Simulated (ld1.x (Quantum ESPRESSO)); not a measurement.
# Cerium: generating and testing a TM potential

Task: generate the file, and judge it by its errors in other configurations, its logarithmic derivatives, its ghosts and its cutoff.

Program: ld1.x (Quantum ESPRESSO) 7.5. Reference atom: PW91, scalar-relativistic, spherical and spin-unpolarised. All values are calculated.

4 further runs of the same task are left out: 4 that didn't finish.

## 1. The atom and the settings

The settings as typed:

```
element                        : cerium (Ce, Z = 58)
type                           : norm-conserving Troullier–Martins (Kleinman–Bylander form)
frozen core                    : [Kr] 4d10 4f1
valence charge                 : 11
reference configuration        : 5s2 5p6 5d1 6s2 6p0
partial waves                  : 5s (bound): rc 1.88 bohr; 5d (bound): rc 3.42 bohr; 5p (bound): rc 3.02 bohr
occupied shells without a wave : 6s
local potential                : the p channel
core correction                : not asked for
```

The outer shells as boxes (Hund's rule for the drawing; the calculation is spin-unpolarised):

```
[Kr] core
4d [↑↓][↑↓][↑↓][↑↓][↑↓]
4f [↑ ][  ][  ][  ][  ][  ][  ]
5s [↑↓]
5p [↑↓][↑↓][↑↓]
5d [↑ ][  ][  ][  ][  ]
6s [↑↓]
6p [  ][  ][  ]
```

The nodes and maxima of the atom's own shells, from an earlier all-electron run, set the scale for the radii.

All-electron outer shells of the reference configuration (PW91, scalar-relativistic, ld1.x):

```
shell  level (eV)  outermost node (bohr)  outermost maximum (bohr)
   4d     -110.53                   0.31                      0.66
   5s      -40.64                   0.75                      1.37
   5p      -23.26                   0.81                      1.55
   4f       -5.44                      –                      0.71
   6s       -3.78                   1.82                      3.72
   5d       -3.10                   0.92                      2.18
   6p       -1.38                   2.15                      4.90
```

## 2. Generation

The input, Ce.in:

```
 &input
   title='Ce', zed=58., rel=1, dft='PW91', iswitch=3,
   config='[Xe] 4f1 5d1 6s2 6p0',
   nld=3, rlderiv=3.70, eminld=-5.0, emaxld=5.0, deld=0.02
 /
 &inputp
   pseudotype=2, tm=.true., lloc=1,
   nlcc=.false.,
   file_pseudopw='Ce.UPF', file_wfcaegen='ae.wfc', file_wfcncgen='nc.wfc', file_beta='beta', file_chi='chi'
 /
3
5S  1  0   2.00   0.00  1.88  1.88  0.0
5D  3  2   1.00   0.00  3.42  3.42  0.0
5P  2  1   6.00   0.00  3.02  3.02  0.0
 &test
   configts(1)='5s2 5p6 5d1 6s2 6p0'
 /
```

Command:

```sh
$ ld1.x < Ce.in > Ce.out
```

The output, Ce.out (without the banner and most projector matrices):

```text
     Program LD1 v.7.5
     --------------------------- All-electron run ----------------------------

     Ce
     scalar relativistic calculation

     atomic number is 58.00
     dft =PW91   lsd =0 sic =0 latt =0  beta=0.20 tr2=1.0E-14
     Exchange-correlation= PW91
                           (   1   4   2   2   0   0   0)
     mesh =1255 r(mesh) = 100.94310 a.u. xmin = -7.00 dx = 0.01250
     1 Ry =  13.60569312 eV, c = 137.03599908

     n l     nl                  e(Ry)          e(Ha)          e(eV)
     1 0     1S 1( 2.00)     -2960.1961     -1480.0981    -40275.5200
     2 0     2S 1( 2.00)      -473.9767      -236.9883     -6448.7810
     2 1     2P 1( 6.00)      -424.5077      -212.2538     -5775.7213
     3 0     3S 1( 2.00)      -102.0610       -51.0305     -1388.6106
     3 1     3P 1( 6.00)       -86.3299       -43.1649     -1174.5778
     4 0     4S 1( 2.00)       -20.6496       -10.3248      -280.9521
     4 1     4P 1( 6.00)       -15.5143        -7.7571      -211.0825
     3 2     3D 1(10.00)       -63.9801       -31.9900      -870.4936
     5 0     5S 1( 2.00)        -2.9871        -1.4935       -40.6411
     5 1     5P 1( 6.00)        -1.7095        -0.8547       -23.2584
     4 2     4D 1(10.00)        -8.1239        -4.0620      -110.5318
     4 3     4F 1( 1.00)        -0.4002        -0.2001        -5.4449
     5 2     5D 1( 1.00)        -0.2275        -0.1137        -3.0950
     6 0     6S 1( 2.00)        -0.2780        -0.1390        -3.7829
     6 1     6P 1( 0.00)        -0.1013        -0.0507        -1.3789

     final scf error:  3.3E-15 reached in  30 iterations

     Etot =  -17723.174319 Ry,   -8861.587160 Ha, -241136.070956 eV

     Ekin =   18785.634885 Ry,    9392.817443 Ha,  255591.583371 eV
     Encl =  -42929.270288 Ry,  -21464.635144 Ha, -584082.477533 eV
     Eh   =    6841.132009 Ry,    3420.566004 Ha,   93078.342724 eV
     Exc  =    -420.670926 Ry,    -210.335463 Ha,   -5723.519519 eV

     normalization and overlap integrals

     s(1S/1S) =  1.000000  <r> =   0.0246  <r2> =    0.0008  r(max) =   0.0158
     s(2S/2S) =  1.000000  <r> =   0.1052  <r2> =    0.0131  r(max) =   0.0887
     s(2P/2P) =  1.000000  <r> =   0.0924  <r2> =    0.0104  r(max) =   0.0717
     s(3S/3S) =  1.000000  <r> =   0.2787  <r2> =    0.0887  r(max) =   0.2534
     s(3P/3P) =  1.000000  <r> =   0.2767  <r2> =    0.0887  r(max) =   0.2502
     s(4S/4S) =  1.000000  <r> =   0.6373  <r2> =    0.4581  r(max) =   0.5928
     s(4P/4P) =  1.000000  <r> =   0.6748  <r2> =    0.5175  r(max) =   0.6154
     s(3D/3D) =  1.000000  <r> =   0.2536  <r2> =    0.0758  r(max) =   0.2049
     s(5S/5S) =  1.000000  <r> =   1.5167  <r2> =    2.5841  r(max) =   1.3697
     s(5P/5P) =  1.000000  <r> =   1.7594  <r2> =    3.5093  r(max) =   1.5520
     s(4D/4D) =  1.000000  <r> =   0.7442  <r2> =    0.6422  r(max) =   0.6551
     s(4F/4F) =  1.000000  <r> =   1.1042  <r2> =    1.6242  r(max) =   0.7061
     s(5D/5D) =  1.000000  <r> =   2.9503  <r2> =   10.5396  r(max) =   2.1751
     s(6S/6S) =  1.000000  <r> =   4.3380  <r2> =   21.3307  r(max) =   3.7231
     s(6P/6P) =  1.000000  <r> =   5.9616  <r2> =   40.7583  r(max) =   4.9016

     ------------------------ End of All-electron run ------------------------

     --------------------- Generating NC pseudopotential ---------------------

      Generating local pot.: lloc=1, matching radius rcloc =   3.0200

      Wfc   5S  rcut= 1.896  Using Troullier-Martins method

      Wfc   5D  rcut= 3.454  Using Troullier-Martins method

     ------------------- End of pseudopotential generation -------------------

     [... the all-electron block is printed once more ...]


     Computing logarithmic derivative in   3.69998

       Warning: n=1, l=0 expected 0 nodes, found 1
       Setting wfc to zero for this iteration
       (This warning will only be printed once per wavefunction)

     Message from routine run_pseudo:
     Warning: convergence not achieved

       Warning: n=3, l=1 expected 1 nodes, found 0
       Setting wfc to zero for this iteration
       (This warning will only be printed once per wavefunction)

     Computing logarithmic derivative in   3.69998
     Computing the partial wave expansion
     R is outside the sphere for l=    0 j= 0.00
       no projector for channel:   1
     R is outside the sphere for l=    2 j= 0.00

     ---------------------- Testing the pseudopotential ----------------------

     Ce
     scalar relativistic calculation

     atomic number is 58.00   valence charge is 11.00
     dft =PW91   lsd =0 sic =0 latt =0  beta=0.20 tr2=1.0E-14
     mesh =1255 r(mesh) = 100.94310 xmin = -7.00 dx = 0.01250

     n l     nl             e AE (Ry)        e PS (Ry)    De AE-PS (Ry)
     1 0     5S   1( 2.00)       -2.98706       -2.98707        0.00001
     2 1     5P   1( 6.00)       -1.70946       -1.70946       -0.00000
     3 2     5D   1( 1.00)       -0.22748       -0.22748        0.00000
     2 0     6S   1( 2.00)       -0.27804       -0.28137        0.00332
     3 1     6P   1( 0.00)       -0.10135       -0.10135        0.00000

     eps = 1.5E-11  iter =201

     Etot =  -17723.174319 Ry,   -8861.587160 Ha, -241136.070956 eV
     Etotps =   -65.210938 Ry,     -32.605469 Ha,    -887.240013 eV

     Ekin =      15.988308 Ry,       7.994154 Ha,     217.532013 eV
     Encl =    -123.330343 Ry,     -61.665171 Ha,   -1677.994793 eV
     Ehrt =      50.674357 Ry,      25.337178 Ha,     689.459749 eV
     Ecxc =      -8.367319 Ry,      -4.183660 Ha,    -113.843178 eV
     Epseu=      -0.175941 Ry,      -0.087971 Ha,      -2.393804 eV

     ---------------------- End of pseudopotential test ----------------------
```

Wall time 4.4 s (1 thread, shared host). (Generation and the later configuration tests together.)

All-electron and pseudo partial waves u(r) = r·R(r), from the program's wave files:

```
r (bohr)    5d AE   5d PS
   0.171   0.1751  0.0017
   0.342  -0.0812  0.0131
   0.513  -0.2680  0.0419
   0.684  -0.2286  0.0920
   0.855  -0.0711  0.1625
   1.026   0.1118  0.2480
   1.197   0.2761  0.3399
   1.368   0.4067  0.4285
   1.539   0.5018  0.5052
   1.710   0.5651  0.5639
   1.881   0.6023  0.6025
   2.052   0.6193  0.6218
   2.223   0.6214  0.6250
   2.394   0.6127  0.6160
   2.565   0.5968  0.5990
   2.736   0.5760  0.5771
   2.907   0.5523  0.5527
   3.078   0.5270  0.5271
   3.249   0.5010  0.5010
   3.420   0.4749  0.4749
   3.591   0.4491  0.4491
   3.762   0.4237  0.4237
   3.933   0.3990  0.3990
   4.104   0.3750  0.3750
   4.275   0.3519  0.3519
   4.446   0.3296  0.3296
```

[end of part 1 of 2]
